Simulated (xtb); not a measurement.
# C3H9Si (SMILES C[CH]C[SiH3]) at GFN2-xTB

Aim: the vertical ionisation energy of C3H9Si at GFN2-xTB, from 2 runs. 

The calculation is run with xtb 6.7.1.

## Step 1: The system as given

C3H9Si: 13 atoms, total charge 0, spin state doublet. As SMILES, `C[CH]C[SiH3]`. Geometry: relaxed at GFN2-xTB. This is one conformer, not always the lowest.

Bond lengths: C1–C2 1.480 Å, C2–C3 1.460 Å, C3–Si4 1.934 Å, C1–H5 1.089 Å, C1–H6 1.097 Å, C1–H7 1.094 Å, C2–H8 1.077 Å, C3–H9 1.090 Å, C3–H10 1.090 Å, Si4–H11 1.463 Å, Si4–H12 1.462 Å, Si4–H13 1.466 Å. Some angles: C1–C2–C3 122.3°, C2–C3–Si4 107.9°, C1–C2–H8 118.3°, C3–C2–H8 119.2°, C2–C1–H5 110.8°, C2–C1–H6 111.2°, C2–C1–H7 111.6°, C2–C3–H9 111.5°, C2–C3–H10 111.7°, Si4–C3–H9 108.6°.

## Step 2: The charge distribution at GFN2-xTB

Input file xtb.inp:

```
$cube
   step=0.35
$write
   density=true
   spin density=true
$end
```

Input file struc.xyz:

```xyz
13

C     -0.98051     1.22244    -0.95990
C     -0.68998     0.66133     0.37857
C      0.64753     0.22337     0.76873
Si     0.84393    -1.62731     0.24381
H     -0.11803     1.12163    -1.61637
H     -1.23262     2.28818    -0.89803
H     -1.83739     0.72806    -1.42595
H     -1.51146     0.50661     1.05712
H      1.42075     0.80941     0.27124
H      0.79679     0.29627     1.84568
H      0.65273    -1.70379    -1.20426
H     -0.17214    -2.40628     0.94968
H      2.18041    -2.11992     0.58966
```

Started as:

```
$ xtb struc.xyz -u 1 --input xtb.inp > xtb.out 2> xtb.err
```

Output:

```text
* xtb version 6.7.1
[...]
          :  # basis functions                  31          :
[...]
          :  # electrons                        25          :
[...]
          :  Hamiltonian                  GFN2-xTB          :
[...]
          :  net charge                          0          :
          :  unpaired electrons                  1          :
[...]
   *** convergence criteria satisfied after 12 iterations ***
[...]
         ::                     SUMMARY                     ::
         :::::::::::::::::::::::::::::::::::::::::::::::::::::
         :: total energy             -12.660005635792 Eh    ::
         :: gradient norm              0.000479824866 Eh/a0 ::
         :: HOMO-LUMO gap              2.764965095822 eV    ::
         ::.................................................::
         :: SCC energy               -12.838900058821 Eh    ::
         :: -> isotropic ES            0.014022706947 Eh    ::
         :: -> anisotropic ES          0.006021257362 Eh    ::
         :: -> anisotropic XC          0.007841645953 Eh    ::
         :: -> dispersion             -0.007165277138 Eh    ::
         :: repulsion energy           0.178894423029 Eh    ::
         :: add. restraining           0.000000000000 Eh    ::
         :: total charge              -0.000000000000 e     ::
         :::::::::::::::::::::::::::::::::::::::::::::::::::::
[...]
        13        1.0000           -0.2738830              -7.4527 (HOMO)
        14                         -0.1722724              -4.6878 (LUMO)
[...]
     #   Z          covCN         q      C6AA      α(0)
     1   6 C        3.752    -0.093    22.343     6.741
     2   6 C        2.926    -0.084    30.105     8.998
     3   6 C        3.698    -0.134    23.262     6.898
     4  14 Si       3.667     0.441    98.832    19.052
     5   1 H        0.925     0.033     2.549     2.497
     6   1 H        0.924     0.040     2.447     2.446
     7   1 H        0.924     0.034     2.534     2.489
     8   1 H        0.926     0.009     2.905     2.665
     9   1 H        0.925     0.023     2.688     2.564
    10   1 H        0.925     0.020     2.731     2.584
    11   1 H        0.919    -0.094     5.374     3.626
    12   1 H        0.919    -0.095     5.391     3.631
    13   1 H        0.918    -0.099     5.533     3.679
[...]
     #   Z sym  total        # sym  WBO       # sym  WBO       # sym  WBO
 ---------------------------------------------------------------------------
     1   6 C    3.998 --     2 C    1.076     5 H    0.984     7 H    0.967
                             6 H    0.953
     2   6 C    3.440 --     3 C    1.162     1 C    1.076     8 H    0.978
                             4 Si   0.140
     3   6 C    3.988 --     2 C    1.162    10 H    0.974     9 H    0.973
                             4 Si   0.788
     4  14 Si   3.630 --    12 H    0.897    11 H    0.896    13 H    0.890
                             3 C    0.788     2 C    0.140
     5   1 H    0.999 --     1 C    0.984
     6   1 H    0.997 --     1 C    0.953
     7   1 H    0.998 --     1 C    0.967
     8   1 H    1.000 --     2 C    0.978
     9   1 H    0.999 --     3 C    0.973
[...]
molecular dipole:
                 x           y           z       tot (Debye)
 q only:        0.177      -0.257      -0.107
   full:        0.068       0.047      -0.062       0.262
molecular quadrupole (traceless):
[...]
          | TOTAL ENERGY              -12.660005635792 Eh   |
          | GRADIENT NORM               0.000479824866 Eh/α |
          | HOMO-LUMO GAP               2.764965095822 eV   |
           -------------------------------------------------
[...]
```

Standard error:

```text
normal termination of xtb
```

Wall time 0.94 s (1 thread of Intel Xeon Platinum 8259CL at 2.50GHz (Skylake/Cascade Lake), shared host).

Atomic charges (e):

```csv
atom,Mulliken
C1,-0.093
C2,-0.084
C3,-0.134
Si4,+0.441
H5,+0.033
H6,+0.040
H7,+0.034
H8,+0.009
H9,+0.023
H10,+0.020
H11,-0.094
H12,-0.095
H13,-0.099
```

## Step 3: The singlet cation, same level

Input file detailed.inp:

```
$cube
   step=0.4
$write
   density=true
   spin density=true
$end
```

Input file struc.xyz:

```xyz
13
start
C     -0.980510     1.222440    -0.959900
C     -0.689980     0.661330     0.378570
C      0.647530     0.223370     0.768730
Si     0.843930    -1.627310     0.243810
H     -0.118030     1.121630    -1.616370
H     -1.232620     2.288180    -0.898030
H     -1.837390     0.728060    -1.425950
H     -1.511460     0.506610     1.057120
H      1.420750     0.809410     0.271240
H      0.796790     0.296270     1.845680
H      0.652730    -1.703790    -1.204260
H     -0.172140    -2.406280     0.949680
H      2.180410    -2.119920     0.589660
```

Started as:

```
$ xtb struc.xyz -I detailed.inp --chrg 1 --gfn2 | tee out.txt
```

Output:

```text
* xtb version 6.7.1
[...]
          :  # basis functions                  31          :
[...]
          :  # electrons                        24          :
[...]
          :  Hamiltonian                  GFN2-xTB          :
[...]
          :  net charge                          1          :
          :  unpaired electrons                  0          :
[...]
   *** convergence criteria satisfied after 12 iterations ***
[...]
         ::                     SUMMARY                     ::
         :::::::::::::::::::::::::::::::::::::::::::::::::::::
         :: total energy             -12.261722401680 Eh    ::
         :: gradient norm              0.088587999225 Eh/a0 ::
         :: HOMO-LUMO gap              2.325490090341 eV    ::
         ::.................................................::
         :: SCC energy               -12.440616824710 Eh    ::
         :: -> isotropic ES            0.104134540065 Eh    ::
         :: -> anisotropic ES         -0.010122047042 Eh    ::
         :: -> anisotropic XC          0.009264320580 Eh    ::
         :: -> dispersion             -0.005664067688 Eh    ::
         :: repulsion energy           0.178894423029 Eh    ::
         :: add. restraining           0.000000000000 Eh    ::
         :: total charge               1.000000000000 e     ::
         :::::::::::::::::::::::::::::::::::::::::::::::::::::
[...]
        12        2.0000           -0.6046445             -16.4532 (HOMO)
        13                         -0.5191843             -14.1277 (LUMO)
[...]
     #   Z          covCN         q      C6AA      α(0)
     1   6 C        3.752    -0.134    23.145     6.861
     2   6 C        2.926     0.055    26.770     8.485
     3   6 C        3.698    -0.133    23.248     6.896
     4  14 Si       3.667     0.519    96.925    18.867
     5   1 H        0.925     0.103     1.758     2.073
     6   1 H        0.924     0.164     1.302     1.784
     7   1 H        0.924     0.137     1.480     1.903
     8   1 H        0.926     0.120     1.617     1.988
     9   1 H        0.925     0.109     1.702     2.040
    10   1 H        0.925     0.109     1.705     2.042
    11   1 H        0.919    -0.024     3.509     2.930
    12   1 H        0.919    -0.022     3.475     2.915
    13   1 H        0.918    -0.002     3.091     2.750
[...]
     #   Z sym  total        # sym  WBO       # sym  WBO       # sym  WBO
 ---------------------------------------------------------------------------
     1   6 C    3.981 --     2 C    1.178     5 H    0.969     7 H    0.912
                             6 H    0.869
     2   6 C    3.864 --     3 C    1.419     1 C    1.178     8 H    0.962
                             4 Si   0.134
     3   6 C    3.976 --     2 C    1.419    10 H    0.949     9 H    0.948
                             4 Si   0.539
     4  14 Si   3.397 --    12 H    0.900    11 H    0.897    13 H    0.881
                             3 C    0.539     2 C    0.134
     5   1 H    0.989 --     1 C    0.969
     6   1 H    0.971 --     1 C    0.869
     7   1 H    0.980 --     1 C    0.912
     8   1 H    0.986 --     2 C    0.962
     9   1 H    0.988 --     3 C    0.948
[...]
molecular dipole:
                 x           y           z       tot (Debye)
 q only:        0.046      -0.249       0.052
   full:       -0.002       0.107       0.230       0.646
molecular quadrupole (traceless):
[...]
          | TOTAL ENERGY              -12.261722401680 Eh   |
          | GRADIENT NORM               0.088587999225 Eh/α |
          | HOMO-LUMO GAP               2.325490090341 eV   |
           -------------------------------------------------
[...]
```

Standard error:

```text
normal termination of xtb
```

Run time: 0.56 s. Hardware: 1 thread of Intel Xeon Platinum 8259CL at 2.50GHz (Skylake/Cascade Lake), shared host.

Atomic charges (e):

```csv
atom,Mulliken
C1,-0.134
C2,+0.055
C3,-0.133
Si4,+0.519
H5,+0.103
H6,+0.164
H7,+0.137
H8,+0.120
H9,+0.109
H10,+0.109
H11,-0.024
H12,-0.022
H13,-0.002
```

## Step 4: Results

At GFN2-xTB:

```
                                          quantity          value
                      doublet C3H9Si: total energy   -12.66001 Eh
                     doublet C3H9Si: dipole moment         0.26 D
       doublet C3H9Si: HOMO energy (partly filled)       -7.45 eV
                       doublet C3H9Si: LUMO energy       -4.69 eV
                 doublet C3H9Si: dispersion energy  -18.81 kJ/mol
    doublet C3H9Si: mean polarisability (D4 model)     67.9 bohr³
                      singlet cation: total energy   -12.26172 Eh
                       singlet cation: HOMO energy      -16.45 eV
                       singlet cation: LUMO energy      -14.13 eV
                     singlet cation: HOMO–LUMO gap        2.33 eV
                 singlet cation: dispersion energy  -14.87 kJ/mol
    singlet cation: mean polarisability (D4 model)     61.5 bohr³
vertical ionisation energy (to the singlet cation)      10.838 eV
```

What this shows: The vertical ionisation energy comes to 10.84 eV (1046 kJ/mol). Only the singlet of the ionised species was computed; a triplet could lie lower. xTB total energies overstate such differences by several eV unless an empirical shift is taken off; none is applied here. Mulliken charges (singlet cation) run from -0.13 on C1 to +0.52 on Si4.
